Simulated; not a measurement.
# ClF3: structure types compared

2 trial structures of ClF3 are relaxed, then compared.

Program: an electronic-structure code. Level of theory: DFT PBE, scalar-relativistic, plane waves, PAW. These are calculated values, not measurements.

4 further runs of the same task are left out: 4 set aside as unsound or not needed.

### Step 1. Starting point

It takes space group Fm-3m (No. 225, cubic). The conventional cell has a = 6.381 Å, b = 6.381 Å, c = 6.381 Å, α = 90.00°, β = 90.00°, γ = 90.00°. Cl (site symmetry m-3m) has 8 F at 2.76 Å as nearest neighbours. F (site symmetry m-3m) is surrounded by 8 F at 2.76 Å. F (site symmetry -43m) has 4 Cl at 2.76 Å and 4 F at 2.76 Å as nearest neighbours.

Coordinates:

```cif
data_structure
_symmetry_space_group_name_H-M 'Fm-3m'
_symmetry_Int_Tables_number 225
_cell_length_a 6.3806
_cell_length_b 6.3806
_cell_length_c 6.3806
_cell_angle_alpha 90.000
_cell_angle_beta 90.000
_cell_angle_gamma 90.000
_cell_volume 259.76
loop_
_atom_site_label
_atom_site_type_symbol
_atom_site_symmetry_multiplicity
_atom_site_Wyckoff_symbol
_atom_site_fract_x
_atom_site_fract_y
_atom_site_fract_z
_atom_site_occupancy
Cl1 Cl 4 a 0.00000 0.00000 0.00000 1
F1 F 4 b 0.50000 0.00000 0.00000 1
F2 F 8 c 0.25000 0.75000 0.75000 1
```

This is candidate A: BiF3 (D0_3) type (Fm-3m, No. 225).

### Step 2. A first look at the start (candidate A)

File input.yaml:

```yaml
crystal:
  lattice:
    - [0.0, 3.1902817493, 3.1902817493]
    - [3.1902817493, 0.0, 3.1902817493]
    - [3.1902817493, 3.1902817493, 0.0]
  atoms:
    - { symbol: Cl, position: [0.0, 0.0, 0.0] }
    - { symbol: F, position: [0.5, 0.5, 0.5] }
    - { symbol: F, position: [0.25, 0.25, 0.25] }
    - { symbol: F, position: [0.75, 0.75, 0.75] }
basis:
  ecutwfc: 420
kpoints:
  mp_grid: { grid: [6, 6, 6] }
hamiltonian:
  xc: pbe
scf:
  occupations: { method: gaussian, width: 0.1 }
  lower_state_search: "off"
output:
  forces: true
  stress: true
  eigenvalues: true
```

Launch:

```bash
> dft run input.yaml --threads 1 --pin off --max-ram 2560MiB --backend cpu --events-out ev --progress --plain --runs-dir out
```

The program printed (excerpt; [...] marks lines left out):

```text
Warning: RAYON_NUM_THREADS=1 ignored (pool sized by the plan → 1); use --threads N
[...]
Pseudopotentials: kind: paw
Pseudopotential: Cl, paw, valence charge 7, recommended cutoff 420 eV (normal), Cl.paw
Pseudopotential: F, paw, valence charge 7, recommended cutoff 420 eV (normal), F.paw
Functional definition: PBE
[...]
Crystal: 4 atoms, lattice volume = 64.941 Å³
Basis set: ecut = 420 eV, 1243 PW (Γ), exchange–correlation on 64×64×64 points (8 copies of the dense FFT grid, shifted against one another)
Bands: 18, of which v1, the nominal top of the filled ones, is band 14 counted from 1 (13 counted from 0)
Symmetry: 48 space group operations
Space group: Fm-3m (ITA 225), of the structure as read, at distance tolerance 4.0e-5 Å
[...]
Entropy (-TS):   -0.059401 eV (-14.850 meV/atom)
Fermi energy:    -1.632011 eV
[...]
--- Forces (eV/Å), atoms counted from 1 ---
  atom   1  Cl    -0.00000000     0.00000000     0.00000000
  atom   2  F      0.00000000     0.00000000     0.00000000
  atom   3  F     -0.00000000    -0.00000000    -0.00000000
  atom   4  F      0.00000000     0.00000000     0.00000000
[...]
--- Stress (GPa, compression-positive) ---
       -8.468332      -0.000000       0.000000
        0.000000      -8.468332      -0.000000
        0.000000       0.000000      -8.468332
  P = ⅓ Tr σ = -8.4683 GPa (-84.683 kbar)
--- Band table (eV; the first three rows and the last of 16) ---
  k-point 0: bands = ["-21.8022", "-21.4500", "-20.7999", "-15.2091", "-3.4251", "-3.4251", "-3.4251", "-3.1270", "-3.1270", "-3.1270", "-2.6621", "-2.6621", "-2.6621", "-1.3399", "-1.3399", "-1.3399", "8.9829", "11.7793"]
[...]
```

Wall time 1.4 s (1 thread of Intel Xeon at 2.70GHz, shared host); peak memory 0.32 GiB.

The probe gives pressure -8.5 GPa, largest force 0.00 eV/Å, gap on this mesh none (metal). With stress or forces this large, a rough relaxation on a coarse mesh goes ahead of the careful one.

### Step 3. A loose first relaxation (candidate A)

File input.yaml:

```yaml
crystal:
  lattice:
    - [0.0, 3.1902817493, 3.1902817493]
    - [3.1902817493, 0.0, 3.1902817493]
    - [3.1902817493, 3.1902817493, 0.0]
  atoms:
    - { symbol: Cl, position: [0.0, 0.0, 0.0], spin: 1.57 }
    - { symbol: F, position: [0.5, 0.5, 0.5], spin: 0.93 }
    - { symbol: F, position: [0.25, 0.25, 0.25], spin: 0.88 }
    - { symbol: F, position: [0.75, 0.75, 0.75], spin: 0.88 }
basis:
  ecutwfc: 420
kpoints:
  mp_grid: { grid: [6, 6, 6] }
hamiltonian:
  xc: pbe
scf:
  occupations: { method: gaussian, width: 0.1 }
  lower_state_search: "off"
output:
  forces: true
  stress: true
  eigenvalues: true
  populations: true
magnetization:
  spin_polarized: true
relax:
  adjacent_minimum: "off"
  f_tol: 0.04
  max_steps: 70
  cell: { stress_tol: 0.4 }
```

Launch:

```bash
> dft run input.yaml --threads 1 --pin off --max-ram 2560MiB --backend cpu --events-out ev --progress --plain --runs-dir out
```

The program printed:

```text
Warning: RAYON_NUM_THREADS=1 ignored (pool sized by the plan → 1); use --threads N
Engine: dft, x86_64-unknown-linux-gnu
[... 4 set-up lines as earlier in the session ...]
  parameter kappa = 0.804
  parameter beta = 0.06672455060314922
  exchange = pbe_x(kappa = kappa, mu = beta*pi^2/3)
  correlation = pbe_c(beta = beta)
Crystal: 4 atoms, lattice volume = 64.941 Å³
Basis set: ecut = 420 eV, 1243 PW (Γ), exchange–correlation on 64×64×64 points (8 copies of the dense FFT grid, shifted against one another)
Bands: 21, of which v1, the nominal top of the filled ones, is band 14 counted from 1 (13 counted from 0)
[... 2 set-up lines as earlier in the session ...]
Magnetic group: BNS 225.116 (UNI 1618), of the structure as read, at distance tolerance 4.0e-5 Å
k-points: 16 of 216
Non-local potential: Cl, projectors of the file, l = 0: 2, l = 1: 2, l = 2: 2
Non-local potential: F, projectors of the file, l = 0: 2, l = 1: 2, l = 2: 1
PAW form: soft (Blöchl's): semilocal exchange-correlation on the pseudo side does not see the compensation charge
PAW one-centre angular grid: Cl, 110 points (default); XC on 64 Gauss nodes
PAW one-centre angular grid: F, 110 points (default); XC on 64 Gauss nodes
Starting moments: Σ|m| = 4.26 μB on 4 of 4 sites
Initial wavefunctions: pseudopotential atomic-orbital guess
Functional: x = pbe(κ = 0.804, μ = 0.2195149727645171), c = pbe(β = 0.06672455060314922)
SCF iter   1: F=—  HF=-3494.042315 eV  |F-HF|=—  |Δ(HF+E_count)|=         —  Δρ=3.28e-2 (↑4.56e-3 ↓3.28e-2)  dr2=1.58e0  dr2_m=1.58e-1  M=4.000 μB ∫|m|=4.013 μB  β_m=0.30  ethr=3.10e-3  ⟨swp⟩=7.2  Hψ=2946  notcnv=0
preconditioner: auto → Kerker (q_TF=auto, 2.371 Å⁻¹)  [metal: Δε(μ)=0.010 eV  Ē_g=16.327 eV  σ=0.100 eV  W_gap=0.06  n_scr=14 (ndim 8)  ℏωp=24.4 eV  f_vac=0.000  D(μ)=8.17/eV (n_scr^D=112)]
spin=Collinear: Kerker preconditioning applied to the charge; magnetization (m = ρ↑ − ρ↓) channel mixes plain (no charge-response kernel on spin).
SCF iter   2: F=—  HF=-3493.936928 eV  |F-HF|=—  |Δ(HF+E_count)|=   1.05e-1  Δρ=2.55e-2 (↑5.70e-3 ↓2.55e-2)  dr2=4.88e-1  dr2_m=8.33e-2  M=4.000 μB ∫|m|=4.015 μB  β_m=0.30  ethr=3.10e-3  ⟨swp⟩=2.0  Hψ=1073  notcnv=0  defer=46
SCF iter   3: F=—  HF=-3493.926350 eV  |F-HF|=—  |Δ(HF+E_count)|=   1.06e-2  Δρ=2.06e-2 (↑4.19e-3 ↓2.06e-2)  dr2=3.80e-1  dr2_m=5.26e-2  M=4.000 μB ∫|m|=4.017 μB  β_m=0.30  ethr=1.74e-3  ⟨swp⟩=2.0  Hψ=758  notcnv=0  defer=53
SCF iter   4: F=—  HF=-3493.900391 eV  |F-HF|=—  |Δ(HF+E_count)|=   2.60e-2  Δρ=7.20e-3 (↑3.50e-3 ↓7.20e-3)  dr2=4.72e-2  dr2_m=1.07e-2  M=4.000 μB ∫|m|=4.018 μB  β_m=0.30  ethr=1.36e-3  ⟨swp⟩=1.7  Hψ=883  notcnv=0  defer=42
SCF iter   5: F=—  HF=-3493.899207 eV  |F-HF|=—  |Δ(HF+E_count)|=   1.18e-3  Δρ=7.18e-3 (↑5.10e-3 ↓7.18e-3)  dr2=1.87e-2  dr2_m=1.86e-2  M=4.000 μB ∫|m|=4.019 μB  β_m=0.30  ethr=1.68e-4  ⟨swp⟩=2.5  Hψ=1209  notcnv=0  defer=42
SCF iter   6: F=—  HF=-3493.911349 eV  |F-HF|=—  |Δ(HF+E_count)|=   1.21e-2  Δρ=9.70e-3 (↑3.68e-3 ↓9.70e-3)  dr2=1.17e-1  dr2_m=1.05e-2  M=4.000 μB ∫|m|=4.023 μB  β_m=0.30  ethr=6.66e-5  ⟨swp⟩=2.2  Hψ=1088  notcnv=0  defer=42
SCF iter   7: F=—  HF=-3493.903281 eV  |F-HF|=—  |Δ(HF+E_count)|=   8.07e-3  Δρ=4.06e-3 (↑3.25e-3 ↓4.06e-3)  dr2=2.51e-3  dr2_m=7.68e-3  M=4.000 μB ∫|m|=4.023 μB  β_m=0.30  ethr=6.66e-5  ⟨swp⟩=1.9  Hψ=934  notcnv=0  defer=42
SCF iter   8: F=—  HF=-3493.904458 eV  |F-HF|=—  |Δ(HF+E_count)|=   1.18e-3  Δρ=3.19e-3 (↑2.38e-3 ↓3.19e-3)  dr2=7.91e-4  dr2_m=4.56e-3  M=4.000 μB ∫|m|=4.024 μB  β_m=0.30  ethr=8.98e-6  ⟨swp⟩=1.0  Hψ=677  notcnv=0  defer=42
SCF iter   9: F=—  HF=-3493.905276 eV  |F-HF|=—  |Δ(HF+E_count)|=   8.18e-4  Δρ=1.98e-3 (↑1.98e-3 ↓1.15e-3)  dr2=1.26e-3  dr2_m=1.32e-3  M=4.000 μB ∫|m|=4.026 μB  β_m=0.30  ethr=2.83e-6  ⟨swp⟩=1.5  Hψ=795  notcnv=0  defer=42
Mixer restart at iter 9: flushing history
spin-set hold released at iteration 9 (site moments contracting): the magnetisation degrees of freedom join the quasi-Newton model from the next iteration; the mixer history was flushed
SCF iter  10: F=—  HF=-3493.905612 eV  |F-HF|=—  |Δ(HF+E_count)|=   3.36e-4  Δρ=2.90e-3 (↑1.33e-3 ↓2.90e-3)  dr2=2.54e-3  dr2_m=2.50e-3  M=4.000 μB ∫|m|=4.026 μB  β_m=0.44  ethr=2.83e-6  ⟨swp⟩=1.8  Hψ=833  notcnv=0  defer=42
SCF iter  11: F=—  HF=-3493.906230 eV  |F-HF|=—  |Δ(HF+E_count)|=   6.18e-4  Δρ=2.86e-3 (↑1.12e-3 ↓2.86e-3)  dr2=7.39e-3  dr2_m=1.14e-3  M=4.000 μB ∫|m|=4.028 μB  β_m=0.20  ethr=2.83e-6  ⟨swp⟩=2.4  Hψ=1122  notcnv=0  defer=42
SCF iter  12: F=—  HF=-3493.905957 eV  |F-HF|=—  |Δ(HF+E_count)|=   2.73e-4  Δρ=7.47e-4 (↑6.40e-4 ↓7.47e-4)  dr2=1.43e-4  dr2_m=2.62e-4  M=4.000 μB ∫|m|=4.028 μB  β_m=0.30  ethr=2.83e-6  ⟨swp⟩=2.4  Hψ=997  notcnv=0  defer=42
SCF iter  13: F=—  HF=-3493.906023 eV  |F-HF|=—  |Δ(HF+E_count)|=   6.58e-5  Δρ=1.59e-4 (↑1.59e-4 ↓4.72e-5)  dr2=1.57e-5  dr2_m=4.04e-6  M=4.000 μB ∫|m|=4.029 μB  β_m=0.56  ethr=5.11e-7  ⟨swp⟩=2.3  Hψ=1053  notcnv=0  defer=42
SCF iter  14: F=—  HF=-3493.906130 eV  |F-HF|=—  |Δ(HF+E_count)|=   1.07e-4  Δρ=3.45e-5 (↑2.07e-5 ↓3.45e-5)  dr2=8.73e-7  dr2_m=2.44e-7  M=4.000 μB ∫|m|=4.029 μB  β_m=0.78  ethr=5.61e-8  ⟨swp⟩=2.5  Hψ=1145  notcnv=0  defer=42
SCF iter  15: F=—  HF=-3493.906130 eV  |F-HF|=—  |Δ(HF+E_count)|=   2.53e-7  Δρ=2.14e-5 (↑8.18e-6 ↓2.14e-5)  dr2=3.74e-7  dr2_m=6.13e-8  M=4.000 μB ∫|m|=4.029 μB  β_m=0.89  ethr=3.12e-9  ⟨swp⟩=1.0  Hψ=628  notcnv=0  defer=42
iter 16 did not close the SCF: its close was put off until two iterations running show no level that it waits for move by more than its bar (scf_convergence_deferred on its scf_iter line)
SCF iter  16: F=-3493.906130 eV  HF=-3493.906130 eV  |F-HF|=3.23e-8  |Δ(HF+E_count)|=   3.22e-8  Δρ=7.42e-6 (↑1.02e-6 ↓7.42e-6)  dr2=4.50e-8  dr2_m=8.45e-9  M=4.000 μB ∫|m|=4.029 μB  β_m=0.95  ethr=3.57e-10  ⟨swp⟩=6.9  Hψ=2669  notcnv=0
iter 17 did not close the SCF: its close was put off until two iterations running show no level that it waits for move by more than its bar (scf_convergence_deferred on its scf_iter line)
SCF iter  17: F=-3493.906130 eV  HF=-3493.906130 eV  |F-HF|=1.52e-10  |Δ(HF+E_count)|=   1.59e-9  Δρ=5.70e-7 (↑2.50e-7 ↓5.70e-7)  dr2=4.50e-10  dr2_m=2.98e-11  M=4.000 μB ∫|m|=4.029 μB  β_m=0.97  ethr=1.61e-10  ⟨swp⟩=2.0  Hψ=1662  notcnv=0
SCF iter  18: F=-3493.906130 eV  HF=-3493.906130 eV  |F-HF|=1.71e-10  |Δ(HF+E_count)|=  1.80e-10  Δρ=4.89e-7 (↑5.01e-8 ↓4.89e-7)  dr2=1.98e-10  dr2_m=3.11e-11  M=4.000 μB ∫|m|=4.029 μB  ethr=1.61e-12  ⟨swp⟩=1.0  Hψ=1518  notcnv=0
SCF 1 converged in 18 iterations: F = -3493.906130 eV  dr2 = 1.98e-10
relax step   1: F+E_penalty+E_count = -3493.90613006 eV  Δ(F+E_penalty+E_count) = +0.000e0 eV  max|allowed force component| = 1.012e-18 eV/Å  Δτ_max = 0.0000 Å  P = -5.475 GPa  Ω = 64.941 Å³  (18 SCF iters, dr2 threshold 1.00e-7 eV, accepted)
[... 17 lines left out ...]
relax step   2: F+E_penalty+E_count = -3494.16777332 eV  Δ(F+E_penalty+E_count) = -2.616e-1 eV  max|allowed force component| = 6.794e-18 eV/Å  Δτ_max = 0.0000 Å  P = -2.156 GPa  Ω = 55.972 Å³  energy of the carried Pulay correction = +3.577e-2 eV  (8 SCF iters, dr2 threshold 4.00e-7 eV, accepted)
[... 13 lines left out ...]
relax step   3: F+E_penalty+E_count = -3494.20589753 eV  Δ(F+E_penalty+E_count) = -3.812e-2 eV  max|allowed force component| = 1.185e-17 eV/Å  Δτ_max = 0.0000 Å  P = +1.231 GPa  Ω = 51.375 Å³  energy of the carried Pulay correction = +5.625e-2 eV  (7 SCF iters, dr2 threshold 4.00e-7 eV, accepted)
[... 13 lines left out ...]
relax step   4: F+E_penalty+E_count = -3494.20461915 eV  Δ(F+E_penalty+E_count) = +1.278e-3 eV  max|allowed force component| = 8.240e-18 eV/Å  Δτ_max = 0.0000 Å  P = -0.018 GPa  Ω = 52.795 Å³  energy of the carried Pulay correction = +4.975e-2 eV  (7 SCF iters, dr2 threshold 4.00e-7 eV, accepted)
[... 14 lines left out ...]
relax step   5: F+E_penalty+E_count = -3494.18964591 eV  Δ(F+E_penalty+E_count) = +1.497e-2 eV  max|allowed force component| = 8.384e-18 eV/Å  Δτ_max = 0.0000 Å  P = -0.729 GPa  Ω = 52.795 Å³  stress off target by 7.29e-1 GPa  SCF on the basis re-selected at this cell (its energy is not comparable with the rows above)  (8 SCF iters)
[... 15 lines left out ...]
relax step   6: F+E_penalty+E_count = -3494.19518532 eV  Δ(F+E_penalty+E_count) = -5.539e-3 eV  max|allowed force component| = 6.939e-18 eV/Å  Δτ_max = 0.0000 Å  P = +0.085 GPa  Ω = 51.951 Å³  energy of the carried Pulay correction = +3.817e-3 eV  (7 SCF iters, dr2 threshold 4.00e-7 eV, accepted)
[... 10 lines left out ...]
relax step   7: F+E_penalty+E_count = -3494.19100935 eV  Δ(F+E_penalty+E_count) = +4.176e-3 eV  max|allowed force component| = 7.806e-18 eV/Å  Δτ_max = 0.0000 Å  P = -0.027 GPa  Ω = 51.951 Å³  stress off target by 2.67e-2 GPa  SCF on the basis re-selected at this cell (its energy is not comparable with the rows above)  (6 SCF iters)
basis re-selected at this cell: Δ(F+E_penalty+E_count) = +4.176e-3 eV, ΔP = -0.111 GPa vs the last step (what re-selecting the basis moved, of the pressure what is left beyond the Pulay correction that the steps carried, after the strain that the cell walked since its last selection, with what the two solves' SCF thresholds leave and, on support functions, any second-order correction that the steps lacked; it is no measure of the basis error at this ecutwfc). This SCF's stress stands 2.67e-2 GPa from its target on what of the cell is left free (relax.cell.stress_tol is 4.00e-1 GPa) and its largest allowed force component is 7.81e-18 eV/Å (relax.f_tol is 4.00e-2 eV/Å): within both
SCF converged after 6 iterations
Magnetization: 4.0000 μB (16.0000 up, 12.0000 down)
Absolute magnetization: 4.0212 μB (∫|ρ↑−ρ↓|, with the PAW one-centre terms)
Spin contamination: 0.0066 ħ² per cell (⟨S²⟩ above its minimum at these occupations)
Per-site moments (μB) at R_I (Å): [(1.448643971374773, 1.057977342116476), (0.8239756025349758, 1.0579773421164755), (0.7753720564577354, 1.057977342116476), (0.7753720564577348, 1.0579773421164755)]
Free energy (F): -3494.191009 eV
Harris-Foulkes:  -3494.191009 eV  (|F-HF|=8.64e-11)
Internal energy: -3494.159456 eV  (E = F + TS)
E sigma→0 (E₀):  -3494.175233 eV
Entropy (-TS):   -0.031553 eV (-7.888 meV/atom)
Fermi energy:    0.841951 eV
--- Per-component energies (eV) ---
  E_band       = -163.515752
  E_kinetic    = 759.692606
  E_local      = -1786.161903  (includes V_loc(G=0)·N_el)
  E_nonlocal   = 251.264531
  E_hartree    = 609.359294
  E_xc         = -338.039029
  E_vxc        = -417.512225  (∫ρ·V_xc dr)
  E_paw        = -1256.213489  (= ΣΔE_a)
  E_vpaw       = -189.523191  (= ΣTr[D̂ρ^β])
  E_aug_tail   = 0.006073  (compensation charges beyond the density's cutoff)
  E_ewald      = -1734.067540
  E_smearing   = -0.031553  (= −TS)
  E_closure    = 0.000000  (closes the sum)
  Σ components = -3494.191009   (vs F -3494.191009, Δ=0.00e0)
--- Forces (eV/Å), atoms counted from 1 ---
  atom   1  Cl    -0.00000000     0.00000000    -0.00000000
  atom   2  F      0.00000000    -0.00000000    -0.00000000
  atom   3  F      0.00000000    -0.00000000    -0.00000000
  atom   4  F     -0.00000000     0.00000000     0.00000000
  max |Σ_I F_I| component: 1.16e-18 eV/Å
--- Stress (GPa, compression-positive) ---
       -0.026665      -0.000000       0.000000
       -0.000000      -0.026665       0.000000
        0.000000       0.000000      -0.026665
  P = ⅓ Tr σ = -0.0267 GPa (-0.267 kbar)
--- Band table (eV; the first three rows and the last of 32) ---
  k-point 0 ↑: bands = ["-20.8826", "-20.0130", "-19.6625", "-13.7223", "-2.2192", "-2.2192", "-2.2192", "-1.9114", "-1.9114", "-1.9114", "-1.7149", "-1.7149", "-1.7149", "0.4630", "0.4630", "0.4630", "12.4958", "13.6021", "13.6021", "15.2488", "15.2488"]
  k-point 1 ↑: bands = ["-20.8027", "-20.0383", "-19.7028", "-13.7838", "-2.7999", "-2.4885", "-2.4885", "-2.0019", "-2.0019", "-1.6871", "-1.3212", "-1.3212", "-0.8940", "0.0354", "0.4308", "0.4308", "13.0691", "13.8357", "13.8357", "15.1030", "15.3461"]
  k-point 2 ↑: bands = ["-20.5984", "-20.1222", "-19.7927", "-13.9124", "-2.9974", "-2.7377", "-2.7377", "-2.1709", "-2.1709", "-1.2298", "-0.9898", "-0.7976", "-0.7976", "-0.0032", "0.3348", "0.3348", "13.9583", "14.2827", "14.2827", "15.4569", "15.6677"]
  k-point 15 ↓: bands = ["-18.8643", "-18.7790", "-18.5852", "-12.1486", "-2.3002", "-2.2936", "-1.4721", "-0.9769", "0.3321", "0.4181", "0.6777", "0.8210", "1.0038", "1.5577", "2.0437", "2.2470", "14.2358", "14.7545", "16.2042", "16.3371", "17.6978"]
--- Relaxed structure (5 steps of the walk, 5 accepted, 2 SCFs on fresh bases) ---
  F+E_penalty+E_count = -3494.19100935 eV   max|allowed force component| = 7.806e-18 eV/Å   (the final SCF, on the basis selected at the relaxed cell)
  cell:  # Å, volume = 51.9512 Å³
    - [6.878757037898163e-34, 2.9615685006907744, 2.9615685006907744]
    - [2.9615685006907744, -7.0887420962850704e-34, 2.9615685006907744]
    - [2.9615685006907744, 2.9615685006907744, -1.1419803530757206e-33]
  atoms:
    - { symbol: Cl, position: [-4.7218029388165554e-34, 4.3594338436285365e-34, 4.151130567652776e-34] }
    - { symbol: F, position: [0.5, 0.5, 0.5] }
    - { symbol: F, position: [0.25, 0.25, 0.25] }
    - { symbol: F, position: [0.7499999999999999, 0.7499999999999999, 0.7499999999999999] }
--- Löwdin populations: 4 sites ---
  site symbol       q [e]    m [muB]
     0     Cl      6.3447     1.6293
     1      F      7.1699     0.8261
     2      F      7.2191     0.7711
     3      F      7.2191     0.7711
  spilling = 0.001687 (of n_electrons = 28.000000)
```

Run time: 29 s. Hardware: 1 thread of Intel Xeon at 2.70GHz, shared host; peak memory 0.36 GiB.

The steps of the relaxation:

```
step  energy from step 1 (eV/cell)  largest force component (eV/Å)  pressure (GPa)  volume (Å³)
   1                        0.0000                          0.0000           -5.47        64.94
   2                       -0.2616                          0.0000           -2.16        55.97
   3                       -0.2998                          0.0000            1.23        51.38
   4                       -0.2985                          0.0000           -0.02        52.80
   5                       -0.2835                          0.0000           -0.73        52.80
   6                       -0.2891                          0.0000            0.08        51.95
   7                       -0.2849                          0.0000           -0.03        51.95
```

Step 1 is the start. Steps 5, 7 each repeat the geometry before them on a plane-wave basis chosen anew, so the energy can jump there without any move. The walk judges its steps with a correction for the finite basis (Pulay term) that this column leaves out, so accepted steps can climb here and lower ones be refused.

Lengths and angles in the start's conventional setting:

|  | before | after | change |
| --- | --- | --- | --- |
| a (Å) | 6.381 | 5.923 | -7.2 % |
| b (Å) | 6.381 | 5.923 | -7.2 % |
| c (Å) | 6.381 | 5.923 | -7.2 % |
| volume (Å³/atom) | 16.24 | 12.99 | -20.0 % |
| shortest distance (Å) | 2.763 | 2.565 | -7.2 % |
| space group (0.01 Å) | Fm-3m | Fm-3m | same |

The run keeps the 48 symmetry operations of the start, so it could not have lowered the symmetry.

Site by site:

| atom | moment in the atom's sphere (μB) | Löwdin electrons |
| --- | --- | --- |
| Cl1 | 1.45 | 6.34 |
| F2 | 0.82 | 7.17 |
| F3 | 0.78 | 7.22 |
| F4 | 0.78 | 7.22 |

(Continued in part 2 of 4.)
